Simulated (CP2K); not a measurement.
**C2H6OSn (SMILES C1[CH2][SnH2][O]1): a chain of runs**

Wanted: a geometry optimisation (AM1), then the harmonic vibrations, then a saddle-point search of C2H6OSn. 

The results are computed with CP2K 2026.2.

### 1 Starting point

The species is C2H6OSn (10 atoms), meant as a singlet with charge 0. As SMILES, `C1[CH2][SnH2][O]1`. All atoms were displaced at random from a relaxed shape. The run starts from this shape.

Bond lengths: C1–C2 1.500 Å, C2–Sn3 2.180 Å, C1–O4 1.459 Å, Sn3–O4 1.995 Å, C1–H5 1.098 Å, C1–H6 1.078 Å, C2–H7 1.122 Å, C2–H8 1.092 Å, Sn3–H9 1.743 Å, Sn3–H10 1.681 Å. Some angles: C1–C2–Sn3 87.9°, C2–C1–O4 106.5°, C2–Sn3–O4 69.0°, C1–O4–Sn3 96.5°, C1–C2–H7 112.6°, C1–C2–H8 113.3°, Sn3–C2–H7 118.9°, Sn3–C2–H8 112.5°, C2–C1–H5 112.5°, C2–C1–H6 117.3°.

### 2 A structure relaxation at AM1 (run 1)

run.inp

```
&GLOBAL
    PROJECT_NAME run
    RUN_TYPE GEO_OPT
    PRINT_LEVEL LOW
&END GLOBAL

# ionic moves
&MOTION
    &GEO_OPT
        OPTIMIZER LBFGS
        MAX_ITER 100
        MAX_FORCE 1.0E-04
        RMS_FORCE 6.7E-05
    &END GEO_OPT
    &PRINT
        &TRAJECTORY
            &EACH
                GEO_OPT 1
            &END EACH
        &END TRAJECTORY
        &FORCES ON
            &EACH
                GEO_OPT 1
            &END EACH
        &END FORCES
        &RESTART OFF
        &END RESTART
        &RESTART_HISTORY OFF
        &END RESTART_HISTORY
    &END PRINT
&END MOTION

&FORCE_EVAL
    METHOD Quickstep
    &DFT
        CHARGE 0
        MULTIPLICITY 1
        &QS
            METHOD AM1
            EPS_DEFAULT 1.0E-10
            &SE
                &COULOMB
                    CUTOFF [angstrom] 50
                    RC_RANGE [angstrom] 0
                &END COULOMB
                &EXCHANGE
                    CUTOFF [angstrom] 50
                    RC_RANGE [angstrom] 0
                &END EXCHANGE
            &END SE
        &END QS
        &POISSON
            PERIODIC NONE
            POISSON_SOLVER ANALYTIC
        &END POISSON
        &SCF
            SCF_GUESS ATOMIC
            EPS_SCF 1.0E-07
            MAX_SCF 100
            ADDED_MOS 4
            &DIAGONALIZATION
                ALGORITHM STANDARD
            &END DIAGONALIZATION
            &MIXING
                METHOD DIRECT_P_MIXING
                ALPHA 0.4
            &END MIXING
        &END SCF
        # extra output
        &PRINT
            &MOMENTS
                PERIODIC F
                REFERENCE COM
                MAX_MOMENT 1
            &END MOMENTS
            &MULLIKEN OFF
            &END MULLIKEN
            &HIRSHFELD OFF
            &END HIRSHFELD
        &END PRINT
    &END DFT
    # structure
    &SUBSYS
        # vacuum box
        &CELL
            ABC [angstrom] 16.6 14.7 16
            PERIODIC NONE
        &END CELL
        &COORD
            UNIT bohr
            C     -1.5994151     1.3332868    -0.8799415
            C     -1.0755735    -1.4317359    -0.5469850
            Sn     2.4337291    -0.3864150     1.3392678
            O      0.5803632     2.6721823     0.1470056
            H     -1.6569289     1.8966539    -2.8761745
            H     -3.2859295     2.0753426    -0.0121245
            H     -2.5855932    -2.4172337     0.5687547
            H     -0.7506729    -2.4221961    -2.3283920
            H      2.7577832    -0.4597193     4.6163931
            H      5.3541969    -0.6317506     0.1157117
        &END COORD
        &TOPOLOGY
            &CENTER_COORDINATES
            &END CENTER_COORDINATES
        &END TOPOLOGY
    &END SUBSYS
&END FORCE_EVAL
```

The run is started by

```bash
$ OMP_NUM_THREADS=1 cp2k.psmp -i run.inp > run.out 2>&1
```

The log of the run:

```text
CP2K| version string:                                       CP2K version 2026.2
[...]
 GLOBAL| Method name                                                        CP2K
[...]
 GLOBAL| Run type                                                        GEO_OPT
[...]
                             - Atoms:                                         10
[...]
                             - Spherical basis functions:                     22
[...]
 Number of electrons:                                                         24
[...]
     1 P_Mix/Diag. 0.40E+00    0.0     0.79057479       -21.2827915863 -2.13E+01
[...]
  *** SCF run converged in    23 steps ***
[...]
 ENERGY| Total FORCE_EVAL ( QS ) energy [hartree]            -27.199889693466105
[...]
 OPT| Step number                                                              1
[...]
 OPT| Total energy [hartree]                                      -27.2120139639
[...]
 OPT| Step number                                                             23
[...]
 OPT| Total energy [hartree]                                      -27.2180415788
[...]
    10 DIIS/Diag.  0.83E-07    0.0     0.00000003       -27.2180418633  8.53E-14
  *** SCF run converged in    10 steps ***
  Core-core repulsion energy [eV]:                           1470.31986631962945
  Core Hamiltonian energy [eV]:                             -1169.10774239669217
  Two-electron integral energy [eV]:                        -2083.70541777859216
  Electronic energy [eV]:                                   -2210.96045128598780
  Total energy [eV]:                                         -740.64058496635880
  Atomic reference energy [eV]:                               740.88915521090132
  Heat of formation [kcal/mol]:                                 5.73216646801830
[...]
 ENERGY| Total FORCE_EVAL ( QS ) energy [hartree]            -27.218041863310425
[...]
```

Wall time 1.4 s (1 thread of AMD EPYC 9R45 (Zen 5), shared host); peak memory 0.19 GiB.

The path in brief:

```tsv
step	energy from the first frame kept (eV)	largest force (eV/Å)
1	0.0000	1.2341
2	-0.0557	0.5910
3	-0.0910	0.5327
4	-0.1197	0.5520
5	-0.1336	0.5874
6	-0.1433	0.1775
7	-0.1485	0.1629
8	-0.1548	0.2095
9	-0.1577	0.3175
10	-0.1611	0.1269
11	-0.1625	0.0594
12	-0.1634	0.0645
13	-0.1636	0.0608
14	-0.1638	0.0316
15	-0.1639	0.0203
16	-0.1639	0.0249
17	-0.1640	0.0138
18	-0.1640	0.0121
19	-0.1640	0.0251
20	-0.1640	0.0085
21	-0.1640	0.0064
22	-0.1640	0.0071
23	-0.1640	0.0160
24	-0.1640	0.0054
25	-0.1640	0.0054
```

After the run. Bond lengths: C1–C2 1.531 Å, C2–Sn3 2.119 Å, C1–O4 1.405 Å, Sn3–O4 2.116 Å, C1–H5 1.125 Å, C1–H6 1.125 Å, C2–H7 1.107 Å, C2–H8 1.107 Å, Sn3–H9 1.609 Å, Sn3–H10 1.609 Å. Some angles: C1–C2–Sn3 89.1°, C2–C1–O4 109.3°, C2–Sn3–O4 68.9°, C1–O4–Sn3 92.7°, C1–C2–H7 112.9°, C1–C2–H8 112.8°, Sn3–C2–H7 116.3°, Sn3–C2–H8 115.6°, C2–C1–H5 111.1°, C2–C1–H6 111.0°.

### 3 The harmonic vibrations at AM1 (run 2)

qs.inp

```
&GLOBAL
    PROJECT_NAME qs
    RUN_TYPE VIBRATIONAL_ANALYSIS
    PRINT_LEVEL LOW
&END GLOBAL

# normal modes by finite differences
&VIBRATIONAL_ANALYSIS
    DX 0.005
    INTENSITIES T
    NPROC_REP 1
    # extra output
    &PRINT
        &PROGRAM_RUN_INFO ON
        &END PROGRAM_RUN_INFO
    &END PRINT
&END VIBRATIONAL_ANALYSIS

&FORCE_EVAL
    METHOD QS
    &DFT
        # Quickstep
        &QS
            METHOD AM1
            EPS_DEFAULT 1.0E-10
            &SE
                &COULOMB
                    CUTOFF [angstrom] 50
                    RC_RANGE [angstrom] 0
                &END COULOMB
                &EXCHANGE
                    CUTOFF [angstrom] 50
                    RC_RANGE [angstrom] 0
                &END EXCHANGE
            &END SE
        &END QS
        &POISSON
            PERIODIC NONE
            POISSON_SOLVER ANALYTIC
        &END POISSON
        # SCF settings
        &SCF
            SCF_GUESS ATOMIC
            EPS_SCF 1.0E-08
            MAX_SCF 100
            ADDED_MOS 4
            &DIAGONALIZATION
                ALGORITHM STANDARD
            &END DIAGONALIZATION
            &MIXING
                METHOD DIRECT_P_MIXING
                ALPHA 0.4
            &END MIXING
        &END SCF
        # extra output
        &PRINT
            &MOMENTS
                PERIODIC F
                REFERENCE COM
                MAX_MOMENT 1
            &END MOMENTS
            &MULLIKEN OFF
            &END MULLIKEN
            &HIRSHFELD OFF
            &END HIRSHFELD
        &END PRINT
    &END DFT
    &SUBSYS
        &CELL
            ABC 16.5 14.8 15.9
            PERIODIC NONE
        &END CELL
        &COORD
            UNIT bohr
            C     13.1560994    15.1817384    13.3544507
            C     13.7234425    12.3737660    13.7639544
            Sn    17.0958912    13.3966483    15.6643688
            O     15.1262617    16.6331161    14.3833254
            H     12.9895201    15.6342485    11.2837928
            H     11.3351140    15.7384782    14.3007821
            H     12.2665241    11.4091232    14.9152398
            H     13.9771023    11.3288042    11.9684897
            H     17.2301864    13.1907343    18.6946429
            H     19.7777527    12.9866949    14.2914677
        &END COORD
        &TOPOLOGY
            &CENTER_COORDINATES
            &END CENTER_COORDINATES
        &END TOPOLOGY
    &END SUBSYS
&END FORCE_EVAL
```

The run is started by

```bash
$ OMP_NUM_THREADS=1 cp2k.psmp -i qs.inp > qs.out 2>&1
```

The log of the run:

```text
CP2K| version string:                                       CP2K version 2026.2
[...]
 GLOBAL| Method name                                                        CP2K
[...]
 GLOBAL| Run type                                           VIBRATIONAL_ANALYSIS
[...]
                             - Atoms:                                         10
[...]
                             - Spherical basis functions:                     22
[...]
  Dipole moment [Debye]
    X=    0.00899415 Y=   -0.00065789 Z=    0.01490831     Total=     0.01742369
 VIB|
[...]
 VIB|Frequency (cm^-1)  1.0219473868E+02    3.7585581481E+02    4.1248558793E+02
 VIB|IR int (KM/Mole)   3.3791049544E+00    2.2154803206E+01    1.0775157662E+01
[...]
 VIB|Frequency (cm^-1)  1.8519901782E+03    1.8563045561E+03    3.0089942054E+03
 VIB|IR int (KM/Mole)   2.6645336153E+00    3.6688507056E-01    2.8165907979E+00
[...]
 VIB|Frequency (cm^-1)  3.0788052900E+03    3.0951613182E+03    3.1551002062E+03
 VIB|IR int (KM/Mole)   1.3304696477E-01    6.8433727326E+00    6.1050672265E+00
[...]
```

Run time: 2.7 s. Hardware: 1 thread of AMD EPYC 9R45 (Zen 5), shared host; peak memory 0.2 GiB.

### 4 A transition-state search at AM1 (run 3)

mol.inp

```
&GLOBAL
  PROJECT mol
  RUN_TYPE GEO_OPT
  PRINT_LEVEL LOW
&END GLOBAL
&FORCE_EVAL
  METHOD QUICKSTEP
  &DFT
    &QS
      METHOD AM1
      EPS_DEFAULT 1.0E-10
      &SE
        &COULOMB
          CUTOFF [angstrom] 50
          RC_RANGE [angstrom] 0
        &END COULOMB
        &EXCHANGE
          CUTOFF [angstrom] 50
          RC_RANGE [angstrom] 0
        &END EXCHANGE
      &END SE
    &END QS
    &POISSON
      PERIODIC NONE
      POISSON_SOLVER ANALYTIC
    &END POISSON
    &SCF
      SCF_GUESS ATOMIC
      EPS_SCF 1.0E-08
      MAX_SCF 100
      ADDED_MOS 4
      &DIAGONALIZATION
        ALGORITHM STANDARD
      &END DIAGONALIZATION
      &MIXING
        METHOD DIRECT_P_MIXING
        ALPHA 0.4
      &END MIXING
    &END SCF
    # extra output
    &PRINT
      &MOMENTS
        PERIODIC F
        REFERENCE COM
        MAX_MOMENT 1
      &END MOMENTS
      &MULLIKEN OFF
      &END MULLIKEN
      &HIRSHFELD OFF
      &END HIRSHFELD
    &END PRINT
  &END DFT
  # atoms, cell and kinds
  &SUBSYS
    &CELL
      ABC 16.5 14.9 15.8
      PERIODIC NONE
    &END CELL
    &COORD
      UNIT bohr
      C     13.0758276    15.1868445    13.5015130
      C     13.7775037    12.3707481    13.6681736
      Sn    17.0896758    13.3971604    15.6749229
      O     15.2070815    16.6261959    14.2387424
      H     12.5239029    15.7543406    11.4883689
      H     11.4105594    15.6434590    14.8093906
      H     12.3252983    11.2091637    14.6578591
      H     14.1718612    11.5186045    11.7788198
      H     17.0688605    13.2466740    18.7161348
      H     19.8372904    12.9405478    14.4449229
    &END COORD
    &TOPOLOGY
      &CENTER_COORDINATES
      &END CENTER_COORDINATES
    &END TOPOLOGY
  &END SUBSYS
&END FORCE_EVAL
# ionic moves
&MOTION
  &GEO_OPT
    TYPE TRANSITION_STATE
    OPTIMIZER CG
    MAX_ITER 80
    MAX_FORCE 6.0E-4
    RMS_FORCE 4.0E-4
    &CG
      &LINE_SEARCH
        TYPE 2PNT
        &2PNT
          MAX_ALLOWED_STEP 0.15
          LINMIN_GRAD_ONLY T
        &END 2PNT
      &END LINE_SEARCH
    &END CG
    &TRANSITION_STATE
      METHOD DIMER
      &DIMER
        DR [angstrom] 0.01
        INTERPOLATE_GRADIENT T
        ANGLE_TOLERANCE [deg] 5.0
        &ROT_OPT
          OPTIMIZER CG
          MAX_ITER 10
          &CG
            &LINE_SEARCH
              TYPE 2PNT
              &2PNT
                MAX_ALLOWED_STEP 0.15
              &END 2PNT
            &END LINE_SEARCH
          &END CG
        &END ROT_OPT
        &DIMER_VECTOR
           -0.08496   0.00540   0.15564
            0.05722  -0.00319  -0.10137
           -0.00658   0.00054   0.01117
            0.08554  -0.00732  -0.15302
           -0.49279   0.12710   0.21651
            0.07985  -0.10056   0.53829
            0.06220  -0.21163  -0.27240
            0.20612   0.20088  -0.20074
           -0.17074   0.05920   0.02275
            0.06301  -0.04884   0.16241
        &END DIMER_VECTOR
      &END DIMER
    &END TRANSITION_STATE
  &END GEO_OPT
  &PRINT
    &TRAJECTORY
      &EACH
        GEO_OPT 1
      &END EACH
    &END TRAJECTORY
    &FORCES ON
      &EACH
        GEO_OPT 1
      &END EACH
    &END FORCES
    &RESTART OFF
    &END RESTART
    &RESTART_HISTORY OFF
    &END RESTART_HISTORY
  &END PRINT
&END MOTION
```

The run is started by

```bash
$ OMP_NUM_THREADS=1 cp2k.psmp -i mol.inp > mol.out 2>&1
```

The log of the run:

```text
CP2K| version string:                                       CP2K version 2026.2
 CP2K| Input file name                                                   mol.inp

[... 197 lines left out ...]
  Total energy [eV]:                                         -740.60154696083714
[... 575 lines left out ...]
 SE_DIPOLE| Dipole type                                             non-periodic
[... 632 lines left out ...]
 SE_DIPOLE| Moment [Debye]         -0.18437752       1.97595966      -1.52872743
[... 619 lines left out ...]
  Step     Update method      Time    Convergence         Total energy    Change
[... 571 lines left out ...]
 write_final_structure: Done!
[... 22 lines left out ...]
 -------------------------------------------------------------------------------
```

It took 16 s on 1 thread of AMD EPYC 9R45 (Zen 5), shared host; peak memory 0.19 GiB.

The iterations ended before the threshold was met.

### 5 What came out

| quantity | value |
| --- | --- |
| run 1, AM1: total energy at the end | -27.21804 Eh |
| run 1, AM1: dipole moment | 3.26 D |
| run 1, AM1: heat of formation | 5.7 kcal/mol |
| run 2, AM1: lowest harmonic wavenumber | 102 cm⁻¹ |
| run 2, AM1: highest harmonic wavenumber | 3155 cm⁻¹ |
| run 2, AM1: zero-point energy | 189.6 kJ/mol |
| run 3, AM1 | no result (not converged) |

What this shows: The optimisation (run 1, AM1) took 24 steps. All 24 modes (run 2, AM1) are real, so the shape is a minimum at this level. 1 of the 3 runs did not end normally.
